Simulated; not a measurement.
# ThN (PbO type): from the first guess to the electronic structure, part 2 of 4

Task: find the zero-pressure cell of ThN (PbO type) and describe its electrons. The start comes from a prototype table, not from a measured structure.

DFT LDA, scalar-relativistic, plane waves, PAW. The steps go on from the part before.

## (4) Next volume: 26.421 Å³/atom, shape and atoms relaxed (LDA, 4×4×4 mesh)

The input, input.yaml:

```yaml
crystal:
  lattice:
    - [4.140466201, 0.0, 0.0]
    - [0.0, 4.140466201, 0.0]
    - [0.0, 0.0, 6.1646919149]
  atoms:
    - { symbol: Th, position: [0.5, 0.0, 0.1709330679] }
    - { symbol: Th, position: [0.0, 0.5, 0.8290669321] }
    - { symbol: "N", position: [0.0, 0.0, 0.0] }
    - { symbol: "N", position: [0.5, 0.5, 0.0] }
basis:
  ecutwfc: 420
  ecutrho_ratio: 4
kpoints:
  mp_grid: { grid: [4, 4, 4] }
hamiltonian:
  xc: lda
scf:
  occupations: { method: gaussian, width: 0.05 }
output:
  forces: true
  stress: true
  eigenvalues: true
relax:
  f_tol: 0.01
  max_steps: 40
  cell: { stress_tol: 0.1, fix: [volume] }
```

The run is started by

```sh
dft run input.yaml --threads 4 --pin off --max-ram 4096MiB --backend cpu --events-out ev --progress --plain --runs-dir out
```

Output:

```text
Warning: RAYON_NUM_THREADS=4 ignored (pool sized by the plan → 4); use --threads N
Engine: dft, aarch64-unknown-linux-gnu
Pseudopotentials: kind: paw
Pseudopotential: Th, paw, valence charge 12, recommended cutoff 420 eV (normal), Th.paw
Pseudopotential: N, paw, valence charge 5, recommended cutoff 420 eV (normal), N.paw
Functional definition: SPW92
  exchange = slater_x
  correlation = pw_c
Crystal: 4 atoms, lattice volume = 105.684 Å³
Basis set: ecut = 420 eV, 2053 PW (Γ)
Bands: 21, of which v1, the nominal top of the filled ones, is band 17 counted from 1 (16 counted from 0)
Symmetry: 16 space group operations
Space group: P4/nmm (ITA 129), of the structure as read, at distance tolerance 4.7e-5 Å
k-points: 18 of 64
Non-local potential: Th, projectors of the file, l = 0: 3, l = 1: 2, l = 2: 2, l = 3: 3
Non-local potential: N, projectors of the file, l = 0: 2, l = 1: 2, l = 2: 1
PAW form: soft (Blöchl's): semilocal exchange-correlation on the pseudo side does not see the compensation charge
PAW frozen core: Th, regenerated for the run's functional, and the local potential with it (the file was generated under x = pbe(κ = 0.804, μ = 0.2195149727645171), c = pbe(β = 0.06672455060314922))
PAW frozen core: N, regenerated for the run's functional, and the local potential with it (the file was generated under x = pbe(κ = 0.804, μ = 0.2195149727645171), c = pbe(β = 0.06672455060314922))
PAW one-centre angular grid: Th, 590 points (default); XC on 64 Gauss nodes
PAW one-centre angular grid: N, 110 points (default); XC on 64 Gauss nodes
Initial density: superposition of atomic densities (neutral atoms: chi_scale 0, normalization atom), corrected by the library's trained network
Initial wavefunctions: pseudopotential atomic-orbital guess
Functional: x = slater, c = lda
SCF iter   1: F=—  HF=-26497.941540 eV  |F-HF|=—  |Δ(HF+E_count)|=         —  Δρ=6.22e-3  dr2=3.71e-2  ethr=1.77e-3  ⟨swp⟩=6.1  Hψ=1907  notcnv=0
preconditioner: auto → Resta (q_TF=auto, 2.258 Å⁻¹)  ε∞=3.9  [insulator: Δε(μ)=0.085 eV  Ē_g=11.575 eV  σ=0.050 eV  W_gap=0.51  n_scr=20 (ndim 8)  ℏωp=19.8 eV  f_vac=0.000  D(μ)=6.58/eV (n_scr^D=58)  ε∞_Penn≈3.9]
SCF iter   2: F=—  HF=-26497.936739 eV  |F-HF|=—  |Δ(HF+E_count)|=   4.80e-3  Δρ=3.14e-3  dr2=7.30e-3  ethr=1.09e-4  ⟨swp⟩=2.9  Hψ=782  notcnv=0  defer=1
SCF iter   3: F=—  HF=-26497.936136 eV  |F-HF|=—  |Δ(HF+E_count)|=   6.03e-4  Δρ=1.49e-3  dr2=2.44e-3  ethr=2.15e-5  ⟨swp⟩=2.0  Hψ=529  notcnv=0  defer=1
SCF iter   4: F=—  HF=-26497.935979 eV  |F-HF|=—  |Δ(HF+E_count)|=   1.57e-4  Δρ=2.60e-4  dr2=7.44e-5  ethr=7.17e-6  ⟨swp⟩=2.1  Hψ=523  notcnv=0  defer=1
SCF iter   5: F=—  HF=-26497.935989 eV  |F-HF|=—  |Δ(HF+E_count)|=   9.94e-6  Δρ=7.41e-5  dr2=6.34e-6  ethr=2.19e-7  ⟨swp⟩=2.7  Hψ=620  notcnv=0  defer=1
SCF iter   6: F=—  HF=-26497.935989 eV  |F-HF|=—  |Δ(HF+E_count)|=   6.41e-7  Δρ=1.33e-5  dr2=2.46e-7  ethr=1.86e-8  ⟨swp⟩=2.0  Hψ=464  notcnv=0  defer=1
SCF iter   7: F=-26497.935989 eV  HF=-26497.935989 eV  |F-HF|=3.93e-10  |Δ(HF+E_count)|=   5.72e-8  Δρ=2.69e-6  dr2=1.21e-8  ethr=2.94e-10  ⟨swp⟩=8.8  Hψ=1959  notcnv=0
SCF 1 converged in 7 iterations: F = -26497.935989 eV  dr2 = 1.21e-8
relax step   1: F+E_penalty+E_count = -26497.93598940 eV  Δ(F+E_penalty+E_count) = +0.000e0 eV  max|allowed force component| = 5.772e-1 eV/Å  Δτ_max = 0.0000 Å  P = -1.189 GPa  Ω = 105.684 Å³  fix = [volume]  reactions: volume -1.189 GPa  (7 SCF iters, dr2 threshold 1.00e-7 eV, accepted)
[... 12 lines left out ...]
relax step   2: F+E_penalty+E_count = -26497.84742902 eV  Δ(F+E_penalty+E_count) = +8.856e-2 eV  max|allowed force component| = 1.441e0 eV/Å  Δτ_max = 0.0973 Å  P = -7.415 GPa  Ω = 105.684 Å³  energy of the carried Pulay correction = -2.685e-17 eV  fix = [volume]  (7 SCF iters, dr2 threshold 4.00e-7 eV, rejected (line search))
[... 11 lines left out ...]
relax step   3: F+E_penalty+E_count = -26497.95247045 eV  Δ(F+E_penalty+E_count) = -1.648e-2 eV  max|allowed force component| = 5.191e-2 eV/Å  Δτ_max = 0.0277 Å  P = -3.243 GPa  Ω = 105.684 Å³  energy of the carried Pulay correction = -2.417e-16 eV  fix = [volume]  reactions: volume -3.243 GPa  (8 SCF iters, accepted)
[... 7 lines left out ...]
relax step   4: F+E_penalty+E_count = -26497.95265465 eV  Δ(F+E_penalty+E_count) = -1.842e-4 eV  max|allowed force component| = 5.717e-3 eV/Å  Δτ_max = 0.0023 Å  P = -3.134 GPa  Ω = 105.684 Å³  energy of the carried Pulay correction = -1.074e-16 eV  fix = [volume]  reactions: volume -3.134 GPa  (4 SCF iters, dr2 threshold 1.68e-7 eV, accepted)
[... 10 lines left out ...]
relax step   5: F+E_penalty+E_count = -26497.95285912 eV  Δ(F+E_penalty+E_count) = -2.045e-4 eV  max|allowed force component| = 5.996e-3 eV/Å  Δτ_max = 0.0000 Å  P = -3.137 GPa  Ω = 105.684 Å³  fix = [volume]  reactions: volume -3.137 GPa  stress off target by 5.55e-2 GPa on what of the cell is left free  SCF on the basis re-selected at this cell (its energy is not comparable with the rows above)  (6 SCF iters)
basis re-selected at this cell: Δ(F+E_penalty+E_count) = -2.045e-4 eV, ΔP = -0.004 GPa vs the last step (what re-selecting the basis moved, of the pressure what is left beyond the Pulay correction that the steps carried, after the strain that the cell walked since its last selection, with what the two solves' SCF thresholds leave and, on support functions, any second-order correction that the steps lacked; it is no measure of the basis error at this ecutwfc). This SCF's stress stands 5.55e-2 GPa from its target on what of the cell is left free (relax.cell.stress_tol is 1.00e-1 GPa) and its largest allowed force component is 6.00e-3 eV/Å (relax.f_tol is 1.00e-2 eV/Å): within both
SCF converged after 6 iterations
Free energy (F): -26497.952859 eV
Harris-Foulkes:  -26497.952859 eV  (|F-HF|=3.64e-12)
Internal energy: -26497.943728 eV  (E = F + TS)
E sigma→0 (E₀):  -26497.948294 eV
Entropy (-TS):   -0.009131 eV (-2.283 meV/atom)
Fermi energy:    9.977125 eV
--- Per-component energies (eV) ---
  E_band       = -131.898985
  E_kinetic    = 713.231640
  E_local      = -2156.136632  (includes V_loc(G=0)·N_el)
  E_nonlocal   = 418.492347
  E_hartree    = 769.554369
  E_xc         = -890.767505
  E_vxc        = -508.655784  (∫ρ·V_xc dr)
  E_paw        = -23616.404936  (= ΣΔE_a)
  E_vpaw       = -137.939439  (= ΣTr[D̂ρ^β])
  E_aug_tail   = 0.000181  (compensation charges beyond the density's cutoff)
  E_ewald      = -1736.555039
  E_core_change = 0.641846  (= ΣΔE_core)
  E_smearing   = -0.009131  (= −TS)
  E_closure    = -0.000000  (closes the sum)
  Σ components = -26497.952859   (vs F -26497.952859, Δ=0.00e0)
--- Forces (eV/Å), atoms counted from 1 ---
  atom   1  Th     0.00000000     0.00000000    -0.00599647
  atom   2  Th    -0.00000000     0.00000000     0.00599647
  atom   3  N     -0.00000000     0.00000000    -0.00000000
  atom   4  N      0.00000000     0.00000000     0.00000000
  max |Σ_I F_I| component: 1.67e-16 eV/Å
--- Stress (GPa, compression-positive) ---
       -3.109495       0.000000       0.000000
        0.000000      -3.109495      -0.000000
        0.000000      -0.000000      -3.192778
  P = ⅓ Tr σ = -3.1373 GPa (-31.373 kbar)
--- Band table (eV; the first three rows and the last of 18) ---
  k-point 0: bands = ["-29.7169", "-29.5541", "-8.9876", "-8.0761", "-8.0761", "-7.2710", "-7.2710", "-7.2452", "-4.3210", "-2.7331", "4.6383", "5.5254", "6.0607", "6.0607", "6.9968", "6.9968", "8.2354", "10.9544", "11.1257", "11.7258", "11.8371"]
  k-point 1: bands = ["-29.7161", "-29.5549", "-8.9717", "-8.0714", "-8.0714", "-7.2835", "-7.2769", "-7.2769", "-4.3205", "-2.6920", "4.6377", "5.5027", "6.0874", "6.0874", "6.9702", "6.9702", "8.4889", "10.9543", "10.9889", "11.3119", "12.0143"]
  k-point 2: bands = ["-29.7154", "-29.5556", "-8.9552", "-8.0666", "-8.0666", "-7.3219", "-7.2827", "-7.2827", "-4.3200", "-2.6513", "4.6361", "5.4795", "6.1159", "6.1159", "6.9416", "6.9416", "8.9045", "10.2814", "10.9542", "11.6511", "11.7633"]
  k-point 17: bands = ["-29.6009", "-29.6009", "-9.6800", "-9.6800", "-7.7413", "-7.7413", "-7.5446", "-7.5446", "-1.2623", "-1.2623", "5.3270", "5.3270", "6.5135", "6.5135", "7.4742", "7.4742", "10.2905", "10.2905", "10.5787", "10.5787", "11.4433"]
--- Relaxed structure (4 steps of the walk, 3 accepted, 1 SCFs on fresh bases) ---
  F+E_penalty+E_count = -26497.95285912 eV   max|allowed force component| = 5.996e-3 eV/Å   (the final SCF, on the basis selected at the relaxed cell)
  cell:  # Å, volume = 105.6842 Å³
    - [4.155215685750484, -8.433149099836003e-35, 0.0]
    - [-8.433149099836003e-35, 4.155215685750484, 0.0]
    - [0.0, 0.0, 6.121004819306104]
  atoms:
    - { symbol: Th, position: [0.49999999999999994, 4.5424618147142417e-38, 0.17504923210795523] }
    - { symbol: Th, position: [4.76958490544974e-37, 0.49999999999999994, 0.8249507678920449] }
    - { symbol: N, position: [-5.223831086921144e-37, 4.542461814714038e-38, -6.248260159545953e-35] }
    - { symbol: N, position: [0.49999999999999994, 0.49999999999999994, 6.248260159545953e-35] }
```

Wall time 9.5 s (4 threads of Arm Neoverse N1, shared host); peak memory 0.42 GiB.

Relaxation path:

```csv
step,energy from step 1 (meV/atom),largest force component (eV/Å),pressure (GPa),volume (Å³/atom)
1,0.0,0.577,-1.19,26.421
2,22.1,1.441,-7.42,26.421
3,-4.1,0.052,-3.24,26.421
4,-4.2,0.006,-3.13,26.421
5,-4.2,0.006,-3.14,26.421
```

Step 1 is the start. Step 2 was tried and not accepted. Step 5 repeats the geometry before it on a plane-wave basis chosen anew for the final cell, which shifts the energy by -0.1 meV/atom.

This gives: volume 26.421 Å³/atom, pressure -3.14 GPa, no gap.

## (5) Stepping to 25.100 Å³/atom, shape and atoms relaxed (LDA, 4×4×4 mesh)

The input, input.yaml:

```yaml
crystal:
  lattice:
    - [4.0847746931, 0.0, 0.0]
    - [0.0, 4.0847746931, 0.0]
    - [0.0, 0.0, 6.0172389288]
  atoms:
    - { symbol: Th, position: [0.5, 0.0, 0.1750492321] }
    - { symbol: Th, position: [0.0, 0.5, 0.8249507679] }
    - { symbol: "N", position: [0.0, 0.0, 0.0] }
    - { symbol: "N", position: [0.5, 0.5, 0.0] }
basis:
  ecutwfc: 420
  ecutrho_ratio: 4
kpoints:
  mp_grid: { grid: [4, 4, 4] }
hamiltonian:
  xc: lda
scf:
  occupations: { method: gaussian, width: 0.05 }
output:
  forces: true
  stress: true
  eigenvalues: true
relax:
  f_tol: 0.04
  max_steps: 40
  cell: { stress_tol: 0.4, fix: [volume] }
```

The run is started by

```sh
dft run input.yaml --threads 4 --pin off --max-ram 4096MiB --backend cpu --events-out ev --progress --plain --runs-dir out
```

Output:

```text
Warning: RAYON_NUM_THREADS=4 ignored (pool sized by the plan → 4); use --threads N
[... 7 set-up lines as earlier in the session ...]
Crystal: 4 atoms, lattice volume = 100.400 Å³
Basis set: ecut = 420 eV, 1949 PW (Γ)
Bands: 21, of which v1, the nominal top of the filled ones, is band 17 counted from 1 (16 counted from 0)
[... 1 set-up line as earlier in the session ...]
Space group: P4/nmm (ITA 129), of the structure as read, at distance tolerance 4.6e-5 Å
k-points: 18 of 64
[... 10 set-up lines as earlier in the session ...]
SCF iter   1: F=—  HF=-26497.969221 eV  |F-HF|=—  |Δ(HF+E_count)|=         —  Δρ=6.50e-3  dr2=3.90e-2  ethr=1.77e-3  ⟨swp⟩=6.1  Hψ=1908  notcnv=0
preconditioner: auto → Resta (q_TF=auto, 2.278 Å⁻¹)  ε∞=4.1  [insulator: Δε(μ)=0.072 eV  Ē_g=11.612 eV  σ=0.050 eV  W_gap=0.52  n_scr=20 (ndim 8)  ℏωp=20.3 eV  f_vac=0.000  D(μ)=7.43/eV (n_scr^D=90)  ε∞_Penn≈4.1]
SCF iter   2: F=—  HF=-26497.963321 eV  |F-HF|=—  |Δ(HF+E_count)|=   5.90e-3  Δρ=3.25e-3  dr2=7.49e-3  ethr=1.15e-4  ⟨swp⟩=2.9  Hψ=766  notcnv=0  defer=2
SCF iter   3: F=—  HF=-26497.962489 eV  |F-HF|=—  |Δ(HF+E_count)|=   8.32e-4  Δρ=1.54e-3  dr2=2.43e-3  ethr=2.20e-5  ⟨swp⟩=2.0  Hψ=492  notcnv=0  defer=2
SCF iter   4: F=—  HF=-26497.962254 eV  |F-HF|=—  |Δ(HF+E_count)|=   2.34e-4  Δρ=2.61e-4  dr2=7.41e-5  ethr=7.16e-6  ⟨swp⟩=2.2  Hψ=541  notcnv=0  defer=2
SCF iter   5: F=—  HF=-26497.962255 eV  |F-HF|=—  |Δ(HF+E_count)|=   1.13e-6  Δρ=5.40e-5  dr2=3.39e-6  ethr=2.18e-7  ⟨swp⟩=2.8  Hψ=626  notcnv=0  defer=2
SCF iter   6: F=—  HF=-26497.962256 eV  |F-HF|=—  |Δ(HF+E_count)|=   5.67e-7  Δρ=1.05e-5  dr2=1.50e-7  ethr=9.98e-9  ⟨swp⟩=2.6  Hψ=574  notcnv=0  defer=2
SCF iter   7: F=-26497.962256 eV  HF=-26497.962256 eV  |F-HF|=1.58e-9  |Δ(HF+E_count)|=   4.77e-8  Δρ=2.13e-6  dr2=6.45e-9  ethr=2.94e-10  ⟨swp⟩=8.9  Hψ=1855  notcnv=0
SCF 1 converged in 7 iterations: F = -26497.962256 eV  dr2 = 6.45e-9
relax step   1: F+E_penalty+E_count = -26497.96225595 eV  Δ(F+E_penalty+E_count) = +0.000e0 eV  max|allowed force component| = 1.155e0 eV/Å  Δτ_max = 0.0000 Å  P = +2.801 GPa  Ω = 100.400 Å³  fix = [volume]  reactions: volume +2.801 GPa  (7 SCF iters, dr2 threshold 1.00e-7 eV, accepted)
[... 13 lines left out ...]
relax step   2: F+E_penalty+E_count = -26497.70875956 eV  Δ(F+E_penalty+E_count) = +2.535e-1 eV  max|allowed force component| = 2.649e0 eV/Å  Δτ_max = 0.1702 Å  P = -8.721 GPa  Ω = 100.400 Å³  energy of the carried Pulay correction = -1.115e-16 eV  fix = [volume]  (7 SCF iters, dr2 threshold 4.00e-7 eV, rejected (line search))
[... 12 lines left out ...]
relax step   3: F+E_penalty+E_count = -26498.02567990 eV  Δ(F+E_penalty+E_count) = -6.342e-2 eV  max|allowed force component| = 1.350e-1 eV/Å  Δτ_max = 0.0526 Å  P = -1.638 GPa  Ω = 100.400 Å³  energy of the carried Pulay correction = -1.951e-16 eV  fix = [volume]  reactions: volume -1.638 GPa  (8 SCF iters, accepted)
[... 8 lines left out ...]
relax step   4: F+E_penalty+E_count = -26498.02649202 eV  Δ(F+E_penalty+E_count) = -8.121e-4 eV  max|allowed force component| = 1.578e-2 eV/Å  Δτ_max = 0.0054 Å  P = -1.251 GPa  Ω = 100.400 Å³  energy of the carried Pulay correction = -1.115e-16 eV  fix = [volume]  reactions: volume -1.251 GPa  (5 SCF iters, dr2 threshold 4.00e-7 eV, accepted)
[... 9 lines left out ...]
relax step   5: F+E_penalty+E_count = -26498.02711819 eV  Δ(F+E_penalty+E_count) = -6.262e-4 eV  max|allowed force component| = 1.586e-2 eV/Å  Δτ_max = 0.0000 Å  P = -1.256 GPa  Ω = 100.400 Å³  fix = [volume]  reactions: volume -1.256 GPa  stress off target by 7.98e-2 GPa on what of the cell is left free  SCF on the basis re-selected at this cell (its energy is not comparable with the rows above)  (5 SCF iters)
basis re-selected at this cell: Δ(F+E_penalty+E_count) = -6.262e-4 eV, ΔP = -0.005 GPa vs the last step (what re-selecting the basis moved, of the pressure what is left beyond the Pulay correction that the steps carried, after the strain that the cell walked since its last selection, with what the two solves' SCF thresholds leave and, on support functions, any second-order correction that the steps lacked; it is no measure of the basis error at this ecutwfc). The dense FFT grid was sized anew with the basis: this SCF ran on 30×30×40 points, the steps before it on 30×30×45, so part of this shift can come from that change (see relax.cell in the input reference). This SCF's stress stands 7.98e-2 GPa from its target on what of the cell is left free (relax.cell.stress_tol is 4.00e-1 GPa) and its largest allowed force component is 1.59e-2 eV/Å (relax.f_tol is 4.00e-2 eV/Å): within both
SCF converged after 5 iterations
Free energy (F): -26498.027118 eV
Harris-Foulkes:  -26498.027118 eV  (|F-HF|=4.66e-10)
Internal energy: -26498.015525 eV  (E = F + TS)
E sigma→0 (E₀):  -26498.021322 eV
Entropy (-TS):   -0.011593 eV (-2.898 meV/atom)
Fermi energy:    10.581821 eV
--- Per-component energies (eV) ---
  E_band       = -107.490626
  E_kinetic    = 715.469947
  E_local      = -2006.125588  (includes V_loc(G=0)·N_el)
  E_nonlocal   = 418.803731
  E_hartree    = 706.102452
  E_xc         = -891.651786
  E_vxc        = -509.793110  (∫ρ·V_xc dr)
  E_paw        = -23616.541391  (= ΣΔE_a)
  E_vpaw       = -138.051301  (= ΣTr[D̂ρ^β])
  E_aug_tail   = 0.000181  (compensation charges beyond the density's cutoff)
  E_ewald      = -1824.714917
  E_core_change = 0.641846  (= ΣΔE_core)
  E_smearing   = -0.011593  (= −TS)
  E_closure    = 0.000000  (closes the sum)
  Σ components = -26498.027118   (vs F -26498.027118, Δ=0.00e0)
--- Forces (eV/Å), atoms counted from 1 ---
  atom   1  Th     0.00000000     0.00000000    -0.01585860
  atom   2  Th     0.00000000     0.00000000     0.01585860
  atom   3  N      0.00000000     0.00000000     0.00000000
  atom   4  N      0.00000000     0.00000000     0.00000000
  max |Σ_I F_I| component: 5.20e-17 eV/Å
--- Stress (GPa, compression-positive) ---
       -1.215825       0.000000       0.000000
        0.000000      -1.215825       0.000000
        0.000000       0.000000      -1.335580
  P = ⅓ Tr σ = -1.2557 GPa (-12.557 kbar)
--- Band table (eV; the first three rows and the last of 18) ---
  k-point 0: bands = ["-28.9408", "-28.7696", "-8.3295", "-7.3237", "-7.3237", "-6.4952", "-6.4952", "-6.4498", "-3.6447", "-1.9690", "5.2514", "6.1572", "6.7044", "6.7044", "7.7169", "7.7169", "8.8516", "11.7201", "11.7554", "12.3797", "12.7061"]
  k-point 1: bands = ["-28.9394", "-28.7711", "-8.3059", "-7.3156", "-7.3156", "-6.5088", "-6.5053", "-6.5053", "-3.6439", "-1.9058", "5.2526", "6.1234", "6.7422", "6.7422", "7.6794", "7.6794", "9.1141", "11.7017", "11.7552", "11.9498", "12.7305"]
  k-point 2: bands = ["-28.9379", "-28.7726", "-8.2810", "-7.3072", "-7.3072", "-6.5682", "-6.5156", "-6.5156", "-3.6432", "-1.8433", "5.2520", "6.0912", "6.7835", "6.7835", "7.6377", "7.6377", "9.5552", "10.9658", "11.7549", "12.4098", "12.4371"]
  k-point 17: bands = ["-28.8161", "-28.8161", "-8.9988", "-8.9988", "-6.9940", "-6.9940", "-6.8212", "-6.8212", "-0.4947", "-0.4947", "6.0416", "6.0416", "7.2535", "7.2535", "8.2035", "8.2035", "10.8941", "10.8941", "11.1086", "11.1086", "12.2348"]
--- Relaxed structure (4 steps of the walk, 3 accepted, 1 SCFs on fresh bases) ---
  F+E_penalty+E_count = -26498.02711819 eV   max|allowed force component| = 1.586e-2 eV/Å   (the final SCF, on the basis selected at the relaxed cell)
  cell:  # Å, volume = 100.3999 Å³
    - [4.118514543596157, -2.1157975768301463e-35, 0.0]
    - [-2.1157975768301463e-35, 4.118514543596157, 0.0]
    - [0.0, 0.0, 5.919053457985234]
  atoms:
    - { symbol: Th, position: [0.49999999999999994, 3.3409558876152446e-52, 0.18289246217007074] }
    - { symbol: Th, position: [4.1439540546591815e-37, 0.49999999999999994, 0.8171075378299291] }
    - { symbol: N, position: [-3.2230753758460263e-37, 4.604393394065752e-38, 0.0] }
    - { symbol: N, position: [0.49999999999999994, 0.49999999999999994, 0.0] }
```

It took 9.3 s on 4 threads of Arm Neoverse N1, shared host; peak memory 0.41 GiB.

Relaxation path:

```csv
step,energy from step 1 (meV/atom),largest force component (eV/Å),pressure (GPa),volume (Å³/atom)
1,0.0,1.155,2.80,25.100
2,63.4,2.649,-8.72,25.100
3,-15.9,0.135,-1.64,25.100
4,-16.1,0.016,-1.25,25.100
5,-16.2,0.016,-1.26,25.100
```

Step 1 is the start. Step 2 was tried and not accepted. Step 5 repeats the geometry before it on a plane-wave basis chosen anew for the final cell, which shifts the energy by -0.2 meV/atom. The run keeps the 16 symmetry operations that it found, so it can't reach a distortion that breaks them.

Read off: volume 25.100 Å³/atom, pressure -1.26 GPa, metallic.

[end of part 2 of 4]
